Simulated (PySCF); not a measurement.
# C₆H₈ClF: a tour of settings

Which settings matter for C₆H₈ClF (`C=CC(=C)[C@@H](Cl)CF`)?

Programs: PySCF 2.14.0, with density-fitted response routines of our own. Each step states its level of theory. These are calculated values for one molecule in the gas phase, unless marked as measured. Atoms count from 0, in the outputs and in this text.

## Step 1: The starting structure

16 atoms, charge 0, multiplicity 1; geometry from: GFN2-xTB.

Bonds of the start (Å): C0–C1 1.33, C1–C2 1.46, C2–C3 1.33, C2–C4 1.50, C4–Cl5 1.79, C4–C6 1.53, C6–F7 1.37, C0–H8 1.08, C0–H9 1.08, C1–H10 1.08, C3–H11 1.08, C3–H12 1.08, C4–H13 1.09, C6–H14 1.09, C6–H15 1.09.

## Step 2: J couplings: KT2/aug-cc-pVDZ

The job: settings as JSON, then the geometry in Å.

```
{"job": {"kind": "j", "xc": "KT2", "basis": "aug-cc-pVDZ", "scf": {"guess": "atom"}}, "charge": 0, "multiplicity": 1}
C      1.744049    -1.096628    -0.375949
C      1.482313     0.134583     0.047876
C      0.188393     0.803991     0.117891
C      0.126289     2.100030     0.429229
C     -1.091992     0.053474    -0.125247
Cl    -1.136945    -0.650564    -1.774512
C     -1.340039    -1.059399     0.892027
F     -1.652305    -0.489278     2.100673
H      0.992244    -1.771642    -0.745610
H      2.755109    -1.467637    -0.387728
H      2.304599     0.758043     0.376380
H     -0.807070     2.632507     0.489366
H      1.015021     2.669139     0.641117
H     -1.935940     0.748388    -0.079765
H     -0.455592    -1.680694     1.052171
H     -2.195735    -1.675370     0.598155
```

With the program's defaults for keys left out, this is: KT2/aug-cc-pVDZ indirect spin-spin coupling, non-relativistic, gas phase.

Run with:

```bash
$ OMP_NUM_THREADS=1 python probes_run.py task.json out
```

This one command runs all jobs of the session in turn.

The program printed:

```text
final grid: 133576 points
cycle   1  E = -801.6391472939  dE =  2.052e+00  |g| = 1.558e+00  |ddm| = 3.746e+01
cycle   2  E = -799.7439288175  dE =  1.895e+00  |g| = 2.970e+00  |ddm| = 2.265e+01
cycle   3  E = -802.2795924113  dE = -2.536e+00  |g| = 4.567e-01  |ddm| = 1.561e+01
cycle   4  E = -802.2880818316  dE = -8.489e-03  |g| = 4.248e-01  |ddm| = 3.180e+00
cycle   5  E = -802.3356011397  dE = -4.752e-02  |g| = 6.719e-02  |ddm| = 1.470e+00
cycle   6  E = -802.3367441997  dE = -1.143e-03  |g| = 2.300e-02  |ddm| = 2.789e-01
cycle   7  E = -802.3368635055  dE = -1.193e-04  |g| = 9.192e-03  |ddm| = 8.449e-02
cycle   8  E = -802.3368801891  dE = -1.668e-05  |g| = 5.052e-03  |ddm| = 3.880e-02
cycle   9  E = -802.3368878421  dE = -7.653e-06  |g| = 1.042e-03  |ddm| = 1.661e-02
cycle  10  E = -802.3368881357  dE = -2.935e-07  |g| = 3.141e-04  |ddm| = 4.965e-03
cycle  11  E = -802.3368881556  dE = -1.993e-08  |g| = 1.393e-04  |ddm| = 1.461e-03
cycle  12  E = -802.3368881594  dE = -3.795e-09  |g| = 2.798e-05  |ddm| = 3.866e-04
cycle  13  E = -802.3368881596  dE = -1.812e-10  |g| = 1.155e-05  |ddm| = 1.278e-04
converged SCF energy = -802.3368881596

Indirect spin-spin couplings (Hz)
  i      j    bonds     total        FC       PSO       DSO        SD
  0 C    1 C    1    110.582   118.046    -7.647     0.183         -
  0 C    2 C    2     -4.200    -4.239     0.044    -0.004         -
  0 C    3 C    3      8.442     7.987     0.541    -0.086         -
  0 C    4 C    3     -0.648    -0.613    -0.071     0.036         -
  0 C    6 C    4     -0.677    -0.685    -0.037     0.045         -
  0 C    7 F    5      0.215     0.156     0.079    -0.105     0.084
  0 C    8 H    1    161.267   160.398     0.048     0.822         -
  0 C    9 H    1    155.892   155.043     0.180     0.670         -
  0 C   10 H    2     -2.249    -0.647    -1.162    -0.440         -
  0 C   11 H    4     -0.314    -0.286     0.334    -0.362         -
  0 C   12 H    4     -1.597    -1.628     0.291    -0.260         -
  0 C   13 H    4     -0.628    -0.468     0.194    -0.355         -
  0 C   15 H    5     -0.197    -0.140     0.076    -0.132         -
  1 C    2 C    1     96.589    98.676    -2.386     0.299         -
  1 C    3 C    2     -5.521    -5.478    -0.036    -0.006         -
  1 C    4 C    2     -0.356    -0.309    -0.098     0.051         -
  1 C    6 C    3      0.213     0.251    -0.078     0.040         -
  1 C    7 F    4     -0.286    -0.170     0.026    -0.038    -0.105
  1 C    8 H    2     -3.090    -1.482    -1.239    -0.370         -
  1 C    9 H    2     -2.220    -0.575    -1.212    -0.433         -
  1 C   10 H    1    151.873   150.800     0.078     0.995         -
  1 C   11 H    3     11.270    11.490     0.211    -0.431         -
  1 C   12 H    3      5.261     5.300    -0.156     0.118         -
  1 C   13 H    3      5.230     5.370     0.216    -0.356         -
  1 C   14 H    4     -0.205    -0.310    -0.248     0.353         -
  1 C   15 H    4     -0.203    -0.094     0.153    -0.262         -
  2 C    3 C    1    112.540   119.828    -7.516     0.228         -
  2 C    4 C    1     69.714    70.680    -1.317     0.351         -
  2 C    6 C    2     -1.076    -1.052    -0.109     0.085         -
  2 C    7 F    3     -1.087    -1.091    -0.111     0.145    -0.030
  2 C    8 H    3      3.715     3.743    -0.142     0.114         -
  2 C    9 H    3     11.549    11.749     0.176    -0.376         -
  2 C   10 H    2      3.074     3.626    -0.508    -0.045         -
  2 C   11 H    2     -2.667    -1.032    -1.320    -0.314         -
  2 C   12 H    2     -2.065    -0.385    -1.354    -0.326         -
  2 C   13 H    2     -1.996    -1.755    -0.403     0.162         -
  2 C   14 H    3      2.298     2.192    -0.176     0.282         -
  2 C   15 H    3      5.066     5.185     0.201    -0.320         -
  3 C    4 C    2      4.614     4.693    -0.106     0.028         -
  3 C    6 C    3      3.019     3.031     0.021    -0.033         -
  3 C    7 F    4      0.979     1.142    -0.024     0.012    -0.151
  3 C    8 H    4     -2.272    -2.284     0.318    -0.307         -
  3 C    9 H    4     -1.933    -1.939     0.323    -0.316         -
  3 C   10 H    3      3.696     3.888    -0.282     0.089         -
  3 C   11 H    1    157.594   156.808     0.059     0.727         -
  3 C   12 H    1    159.244   158.482     0.053     0.708         -
  3 C   13 H    3      3.937     4.041    -0.328     0.224         -
  3 C   14 H    4     -0.449    -0.390     0.161    -0.219         -
  3 C   15 H    4      0.326     0.436     0.232    -0.343         -
  4 C    6 C    1     66.184    66.555    -0.699     0.328         -
  4 C    7 F    2     14.752    19.414    -4.050     0.168    -0.780
  4 C    8 H    4     -0.258    -0.363    -0.257     0.362         -
  4 C    9 H    4     -0.623    -0.527     0.166    -0.261         -
  4 C   10 H    3      5.906     6.001     0.226    -0.322         -
  4 C   11 H    3      4.428     4.337    -0.141     0.233         -
  4 C   12 H    3     12.763    12.898     0.225    -0.359         -
  4 C   13 H    1    152.188   151.205    -0.408     1.391         -
  4 C   14 H    2     -2.308    -2.302    -0.135     0.129         -
  4 C   15 H    2     -2.672    -2.652    -0.133     0.112         -
  6 C    7 F    1   -182.418  -220.206    20.469     0.889    16.431
  6 C    8 H    5      0.671     0.510    -0.255     0.416         -
  6 C   10 H    4     -0.541    -0.462     0.130    -0.210         -
  6 C   11 H    4     -0.542    -0.511     0.069    -0.101         -
  6 C   13 H    2     -3.853    -3.841    -0.157     0.146         -
  6 C   14 H    1    160.759   160.084    -0.553     1.228         -
  6 C   15 H    1    160.048   159.374    -0.506     1.181         -
  7 F    9 H    6     -0.168     0.159     0.525    -0.783    -0.070
  7 F   10 H    5     -0.247    -0.029     0.488    -0.611    -0.095
  7 F   11 H    5     -0.372    -0.437    -0.209     0.217     0.057
  7 F   12 H    5     -0.791    -0.552     0.420    -0.616    -0.043
  7 F   13 H    3      7.317     7.269     0.247     0.545    -0.744
  7 F   14 H    2     28.604    24.317     8.501    -0.734    -3.479
  7 F   15 H    2     28.193    24.020     8.478    -0.875    -3.430
  8 H    9 H    2     -3.194    -2.628     2.461    -3.027         -
  8 H   10 H    3     15.876    17.196     1.640    -2.960         -
  8 H   11 H    5      0.724     1.069     0.836    -1.180         -
  8 H   12 H    5      0.698     1.017     0.883    -1.202         -
  8 H   13 H    5     -0.393     0.082     0.791    -1.266         -
  8 H   14 H    6      0.701    -0.277    -2.110     3.087         -
  8 H   15 H    6      0.236     0.073    -0.226     0.389         -
  9 H   10 H    3      9.616     9.890     0.106    -0.380         -
  9 H   11 H    5      1.377     1.756     0.962    -1.340         -
  9 H   12 H    5      1.006     1.175     0.602    -0.771         -
  9 H   13 H    5     -0.568    -0.048     1.066    -1.586         -
  9 H   15 H    6     -0.292    -0.005     0.712    -0.999         -
 10 H   11 H    4     -1.074    -0.530     1.033    -1.576         -
 10 H   12 H    4     -0.450    -1.051    -1.281     1.882         -
 10 H   13 H    4      0.807     1.281     1.108    -1.583         -
 10 H   15 H    5     -0.422     0.023     1.034    -1.479         -
 11 H   12 H    2     -2.204    -1.496     2.518    -3.226         -
 11 H   13 H    4      0.158    -0.693    -1.659     2.511         -
 11 H   14 H    5     -0.222     0.070     0.821    -1.114         -
 11 H   15 H    5     -0.272    -0.040     0.689    -0.921         -
 12 H   13 H    4     -0.333     0.102     0.947    -1.381         -
 12 H   14 H    5     -0.218     0.035     0.658    -0.911         -
 12 H   15 H    5     -0.218     0.208     1.023    -1.449         -
 13 H   14 H    3      8.538     9.282     1.659    -2.403         -
 13 H   15 H    3      2.741     2.543     0.189     0.008         -
 14 H   15 H    2    -10.254    -9.913     1.356    -1.697         -
```

Wall time 69 s (1 thread of Arm Neoverse V1, shared host); peak memory 0.72 GiB.

The basis is not made for couplings: without tight functions at the nuclei these values are rough.


| pair | bonds | J (Hz) | Fermi contact (Hz) | dihedral (°) |
| --- | --- | --- | --- | --- |
| C6–F7 | 1 | -182.4 | -220.2 | – |
| C0–H8 | 1 | 161.3 | 160.4 | – |
| C6–H14 | 1 | 160.8 | 160.1 | – |
| C6–H15 | 1 | 160.0 | 159.4 | – |
| C3–H12 | 1 | 159.2 | 158.5 | – |
| C3–H11 | 1 | 157.6 | 156.8 | – |
| C0–H9 | 1 | 155.9 | 155.0 | – |
| C4–H13 | 1 | 152.2 | 151.2 | – |
| C1–H10 | 1 | 151.9 | 150.8 | – |
| F7–H14 | 2 | 28.6 | 24.3 | – |
| F7–H15 | 2 | 28.2 | 24.0 | – |
| C4–F7 | 2 | 14.8 | 19.4 | – |
| H14–H15 | 2 | -10.3 | -9.9 | – |
| C1–C3 | 2 | -5.5 | -5.5 | – |
| C3–C4 | 2 | 4.6 | 4.7 | – |
| C0–C2 | 2 | -4.2 | -4.2 | – |
| C6–H13 | 2 | -3.9 | -3.8 | – |
| H8–H9 | 2 | -3.2 | -2.6 | – |
| H8–H10 | 3 | 15.9 | 17.2 | -178 |
| C4–H12 | 3 | 12.8 | 12.9 | 178 |
| C2–H9 | 3 | 11.5 | 11.7 | 179 |
| C1–H11 | 3 | 11.3 | 11.5 | 180 |
| H9–H10 | 3 | 9.6 | 9.9 | 0 |
| H13–H14 | 3 | 8.5 | 9.3 | -168 |
| C0–C3 | 3 | 8.4 | 8.0 | -172 |
| F7–H13 | 3 | 7.3 | 7.3 | -50 |
| C4–H10 | 3 | 5.9 | 6.0 | -172 |
| C3–H8 | 4 | -2.3 | -2.3 | – |
| C3–H9 | 4 | -1.9 | -1.9 | – |
| C0–H12 | 4 | -1.6 | -1.6 | – |
| H10–H11 | 4 | -1.1 | -0.5 | – |

The spin-dipole term was solved for some atoms only; pairs without it lack that part.

The response was solved for the nuclei of C, F, H alone, so couplings that need other nuclei can be missing.

Quadrupole couplings from the field gradients of the same density:

| atom | isotope | eQq/h (MHz) | η |
| --- | --- | --- | --- |
| Cl5 | 35Cl | -62.1 | 0.05 |

## Step 3: Nuclear shieldings: OPBE/pcSseg-1

The job, as its differences from that of step 2:

```diff
@@ -1,2 +1,2 @@
-{"job": {"kind": "j", "xc": "KT2", "basis": "aug-cc-pVDZ", "scf": {"guess": "atom"}}, "charge": 0, "multiplicity": 1}
+{"job": {"kind": "nmr", "xc": "OPBE", "basis": "pcSseg-1", "pop": false, "grid": 3}, "charge": 0, "multiplicity": 1}
 C      1.744049    -1.096628    -0.375949
```

Method: GIAO OPBE/pcSseg-1 NMR shielding, non-relativistic, gas phase.

The program printed:

```text
coarse grid: 14192 points
cycle   1  E = -793.0943475710  dE =  7.463e-01  |g| = 6.093e-01  |ddm| = 3.723e+00
cycle   2  E = -793.0090505015  dE =  8.530e-02  |g| = 9.381e-01  |ddm| = 1.418e+00
cycle   3  E = -793.1695815162  dE = -1.605e-01  |g| = 1.537e-01  |ddm| = 9.331e-01
cycle   4  E = -793.1740655344  dE = -4.484e-03  |g| = 5.195e-02  |ddm| = 1.893e-01
cycle   5  E = -793.1743863028  dE = -3.208e-04  |g| = 3.812e-02  |ddm| = 8.206e-02
cycle   6  E = -793.1747951284  dE = -4.088e-04  |g| = 6.580e-03  |ddm| = 3.706e-02
cycle   7  E = -793.1748057708  dE = -1.064e-05  |g| = 2.794e-03  |ddm| = 1.051e-02
cycle   8  E = -793.1748074424  dE = -1.672e-06  |g| = 1.292e-03  |ddm| = 3.668e-03
final grid: 196320 points
cycle   9  E = -793.2047877311  dE = -2.480e-04  |g| = 2.065e-02  |ddm| = 8.096e-02
cycle  10  E = -793.2047595814  dE =  2.815e-05  |g| = 2.294e-02  |ddm| = 3.818e-02
cycle  11  E = -793.2048441069  dE = -8.453e-05  |g| = 5.866e-03  |ddm| = 2.280e-02
cycle  12  E = -793.2048506147  dE = -6.508e-06  |g| = 1.829e-03  |ddm| = 6.195e-03
cycle  13  E = -793.2048514563  dE = -8.416e-07  |g| = 7.656e-04  |ddm| = 2.227e-03
cycle  14  E = -793.2048516154  dE = -1.590e-07  |g| = 1.223e-04  |ddm| = 8.801e-04
cycle  15  E = -793.2048516171  dE = -1.693e-09  |g| = 9.033e-05  |ddm| = 2.103e-04
cycle  16  E = -793.2048516192  dE = -2.069e-09  |g| = 1.991e-05  |ddm| = 9.041e-05
cycle  17  E = -793.2048516193  dE = -1.021e-10  |g| = 5.312e-06  |ddm| = 2.821e-05
converged SCF energy = -793.2048516193

GIAO shielding tensors (ppm)
atom      isotropic    diamagn.    paramagn.     s11        s22        s33       span
  0 C       67.815     255.868    -188.053    -29.233     62.774    169.904    199.137
  1 C       53.951     249.872    -195.921    -47.038     64.572    144.319    191.356
  2 C       44.730     258.493    -213.763    -57.097     37.060    154.227    211.325
  3 C       63.165     250.794    -187.629    -26.533     71.192    144.836    171.369
  4 C      122.875     246.030    -123.155    106.341    123.000    139.283     32.941
  5 Cl     785.464    1148.326    -362.862    589.535    727.531   1039.326    449.791
  6 C      102.182     243.002    -140.821     68.951     83.055    154.539     85.588
  7 F      382.563     471.614     -89.051    345.775    359.597    442.315     96.540
  8 H       25.435      32.116      -6.681     22.163     23.864     30.279      8.115
  9 H       25.931      28.542      -2.611     24.681     25.022     28.091      3.411
 10 H       25.176      31.421      -6.245     23.100     24.544     27.883      4.783
 11 H       25.914      30.918      -5.005     22.352     25.194     30.194      7.842
 12 H       26.150      30.656      -4.505     23.474     25.126     29.851      6.376
 13 H       27.061      31.783      -4.723     23.110     26.353     31.718      8.608
 14 H       26.266      29.238      -2.972     22.356     26.875     29.566      7.210
 15 H       26.833      28.566      -1.733     22.096     29.024     29.379      7.283
```

Wall time 54 s (1 thread of Arm Neoverse V1, shared host); peak memory 0.72 GiB.

Shifts follow as δ = σ(reference) − σ, with reference shieldings (ppm) from runs at the same level and on the same kind of geometry: 1H TMS 31.67, 13C TMS 187.5, 19F CFCl3 149.1. The references are single molecules in the gas phase, so shifts against H2O, NH3, PH3, H3PO4 or CFCl3 are not on the usual liquid scales and can be off by tens of ppm.

| atoms | environment | σ (ppm) | δ (ppm) |
| --- | --- | --- | --- |
| C2 | fully substituted alkene carbon | 44.7 | 142.8 |
| C1 | alkene CH | 54.0 | 133.6 |
| C3 | terminal =CH2 carbon | 63.2 | 124.3 |
| C0 | terminal =CH2 carbon | 67.8 | 119.7 |
| C6 | sp3 CH2 bonded to F | 102.2 | 85.3 |
| C4 | allylic sp3 CH bonded to Cl | 122.9 | 64.6 |
| H10 | hydrogen on an alkene CH | 25.18 | 6.50 |
| H8 | hydrogen on a terminal =CH2 carbon | 25.44 | 6.24 |
| H11 | hydrogen on a terminal =CH2 carbon | 25.91 | 5.76 |
| H9 | hydrogen on a terminal =CH2 carbon | 25.93 | 5.74 |
| H12 | hydrogen on a terminal =CH2 carbon | 26.15 | 5.52 |
| H14 | hydrogen on an sp3 CH2 bonded to F | 26.27 | 5.41 |
| H15 | hydrogen on an sp3 CH2 bonded to F | 26.83 | 4.84 |
| H13 | hydrogen on an allylic sp3 CH bonded to Cl | 27.06 | 4.61 |
| Cl5 | chlorine bonded to C | 785 | – |
| F7 | fluorine on an sp3 carbon | 382.6 | -233.5 |

Orbitals, density, ELF and potential are computed afterwards from the orbital file.

Frontier orbitals at OPBE/pcSseg-1, with the share of their density that lies nearest to each atom:

| orbital | energy (eV) | lies on |
| --- | --- | --- |
| HOMO | -6.11 | C0, C3 about 26 % each; C1 16 %; C2 12 % |
| LUMO | -2.07 | C3 26 %; C0, C2 about 17 % each; C1 10 % |

ELF in a plane through or near 7 of the atoms.

Values, 10 rows by 14 columns:
```
0.00 0.00 0.00 0.00 0.00 0.00 0.00 0.00 0.00 0.00 0.00 0.00 0.00 0.00
0.00 0.00 0.00 0.00 0.00 0.01 0.12 0.03 0.01 0.01 0.00 0.00 0.00 0.00
0.00 0.00 0.00 0.00 0.00 0.90 1.00 0.81 0.65 0.97 0.27 0.00 0.00 0.00
0.00 0.00 0.00 0.01 0.07 0.03 0.60 0.28 0.49 0.72 0.02 0.00 0.00 0.00
0.00 0.00 0.00 0.04 0.67 0.68 0.69 0.46 0.56 0.49 0.93 0.60 0.01 0.00
0.00 0.00 0.01 0.17 0.44 0.92 0.62 0.33 0.62 0.24 0.48 0.06 0.00 0.00
0.00 0.00 0.67 1.00 0.97 0.28 0.10 0.12 0.72 0.58 0.91 0.81 0.03 0.00
0.00 0.00 0.00 0.29 0.08 0.01 0.00 0.57 0.95 0.36 0.96 0.95 0.03 0.00
0.00 0.00 0.00 0.00 0.00 0.00 0.00 0.00 0.02 0.01 0.01 0.00 0.00 0.00
0.00 0.00 0.00 0.00 0.00 0.00 0.00 0.00 0.00 0.00 0.00 0.00 0.00 0.00
```
The map spans 10.3 Å across and 10.7 Å up, centred on the molecule. Atoms in the plane (x, y in Å): C0 (1.6, -1.4), C1 (1.5, -0.1), C2 (0.3, 0.7), C3 (0.4, 2.1), H9 (2.5, -1.9), H11 (-0.4, 2.7), H15 (-2.5, -1.3).

On the surface of density 0.002 e/bohr³ the electrostatic potential runs from -0.87 V near F7 to 1.03 V near H13.

## Step 4: Ultraviolet spectrum: B97-2/def2-SVPD

The job, as its differences from that of step 3:

```diff
@@ -1,2 +1,2 @@
-{"job": {"kind": "nmr", "xc": "OPBE", "basis": "pcSseg-1", "pop": false, "grid": 3}, "charge": 0, "multiplicity": 1}
+{"job": {"kind": "uv", "xc": "B97-2", "basis": "def2-SVPD", "nstates": 6, "ntriplets": 0, "tda": false, "scf": {"guess": "huckel"}}, "charge": 0, "multiplicity": 1}
 C      1.744049    -1.096628    -0.375949
```

With the program's defaults for keys left out, this is: TDDFT B97-2/def2-SVPD, vertical, gas phase, core orbitals frozen in the response.

The program printed:

```text
final grid: 133576 points
cycle   1  E = -784.6172660212  dE =  5.002e+00  |g| = 5.780e+00  |ddm| = 1.861e+01
cycle   2  E = -729.1950922749  dE =  5.542e+01  |g| = 1.047e+01  |ddm| = 1.885e+02
cycle   3  E = -780.7018768962  dE = -5.151e+01  |g| = 4.638e+00  |ddm| = 1.885e+02
cycle   4  E = -762.1581834669  dE =  1.854e+01  |g| = 9.019e+00  |ddm| = 6.063e+01
cycle   5  E = -790.3762613866  dE = -2.822e+01  |g| = 2.595e+00  |ddm| = 5.308e+01
cycle   6  E = -792.7044027000  dE = -2.328e+00  |g| = 9.504e-01  |ddm| = 1.130e+01
cycle   7  E = -792.8954667987  dE = -1.911e-01  |g| = 6.441e-01  |ddm| = 3.364e+00
cycle   8  E = -792.9883109111  dE = -9.284e-02  |g| = 2.489e-01  |ddm| = 1.589e+00
cycle   9  E = -793.0010160049  dE = -1.271e-02  |g| = 1.361e-01  |ddm| = 6.422e-01
cycle  10  E = -793.0061630511  dE = -5.147e-03  |g| = 4.014e-02  |ddm| = 3.114e-01
cycle  11  E = -793.0065107173  dE = -3.477e-04  |g| = 1.807e-02  |ddm| = 1.396e-01
cycle  12  E = -793.0065974401  dE = -8.672e-05  |g| = 6.179e-03  |ddm| = 5.191e-02
cycle  13  E = -793.0066077254  dE = -1.029e-05  |g| = 2.350e-03  |ddm| = 1.677e-02
cycle  14  E = -793.0066091361  dE = -1.411e-06  |g| = 5.852e-04  |ddm| = 4.916e-03
cycle  15  E = -793.0066092092  dE = -7.309e-08  |g| = 1.644e-04  |ddm| = 1.292e-03
cycle  16  E = -793.0066092150  dE = -5.746e-09  |g| = 3.579e-05  |ddm| = 4.632e-04
cycle  17  E = -793.0066092152  dE = -2.592e-10  |g| = 1.665e-05  |ddm| = 1.495e-04
converged SCF energy = -793.0066092152

Static polarisability (au): isotropic 88.670, principal 71.998 83.908 110.104

Singlet excitations
state   eV       nm        f      main configurations
  1   5.5480    223.5   0.31826   H->L 0.84
  2   5.9768    207.4   0.04925   H-1->L 0.90
  3   6.1351    202.1   0.10449   H->L+1 0.88
  4   6.1997    200.0   0.00663   H-2->L 0.94
  5   6.8151    181.9   0.00094   H->L+2 0.89
  6   7.0096    176.9   0.05212   H-3->L 0.58, H-1->L+1 0.17
```

It took 60 s on 1 thread of Arm Neoverse V1, shared host; peak memory 0.94 GiB.

Frontier orbitals and where they lie:

| orbital | eV | atoms |
| --- | --- | --- |
| HOMO−3 | -9.17 | C2 18 %, C1 18 %, C0 11 % |
| HOMO−2 | -8.51 | Cl5 71 %, C4 9 %, C6 6 % |
| HOMO−1 | -8.29 | Cl5 62 %, C4 9 %, C2 6 % |
| HOMO | -6.94 | C0 26 %, C3 23 %, C1 20 % |
| LUMO | -1.33 | C3 28 %, C0 19 %, C2 17 % |
| LUMO+1 | 0.01 | Cl5 38 %, C4 19 %, C1 10 % |
| LUMO+2 | 0.81 | C3 16 %, Cl5 15 %, C1 9 % |

With each of the 6 states as a Gaussian band of 0.4 eV half-width at 1/e, the curve within the window shown has maxima at 222 nm (ε 14,000), 178 nm (ε 2,200) L/(mol cm). Beyond the last state computed it falls off for lack of states. The curve at chosen wavelengths:

```json
{"nm": "170", "ε (L/mol/cm)": "1212"}
{"nm": "173", "ε (L/mol/cm)": "1772"}
{"nm": "176", "ε (L/mol/cm)": "2128"}
{"nm": "180", "ε (L/mol/cm)": "2129"}
{"nm": "183", "ε (L/mol/cm)": "1951"}
{"nm": "186", "ε (L/mol/cm)": "1925"}
{"nm": "189", "ε (L/mol/cm)": "2289"}
{"nm": "192", "ε (L/mol/cm)": "3125"}
{"nm": "196", "ε (L/mol/cm)": "4786"}
{"nm": "199", "ε (L/mol/cm)": "6178"}
{"nm": "202", "ε (L/mol/cm)": "7511"}
{"nm": "205", "ε (L/mol/cm)": "8754"}
{"nm": "208", "ε (L/mol/cm)": "9967"}
{"nm": "212", "ε (L/mol/cm)": "11629"}
{"nm": "215", "ε (L/mol/cm)": "12826"}
{"nm": "218", "ε (L/mol/cm)": "13767"}
{"nm": "221", "ε (L/mol/cm)": "14214"}
{"nm": "224", "ε (L/mol/cm)": "14002"}
{"nm": "228", "ε (L/mol/cm)": "12663"}
{"nm": "231", "ε (L/mol/cm)": "11043"}
{"nm": "234", "ε (L/mol/cm)": "9148"}
{"nm": "237", "ε (L/mol/cm)": "7214"}
{"nm": "240", "ε (L/mol/cm)": "5431"}
{"nm": "244", "ε (L/mol/cm)": "3478"}
{"nm": "247", "ε (L/mol/cm)": "2377"}
{"nm": "250", "ε (L/mol/cm)": "1566"}
```

Leading natural transition orbitals of singlet state 1: the hole lies on C0 31 %; C1 23 %; C3 15 %; the particle on C3 22 %; C2 17 %; Cl5 13 %.

Further results of this job:

| property | computed |
| --- | --- |
| dipole moment (D) | 0.82 |
| polarisability (Å³) | 13.14 |
| HOMO–LUMO gap (eV) | 5.61 |
| −ε(HOMO) (eV) | 6.94 |

[end of part 1 of 2]
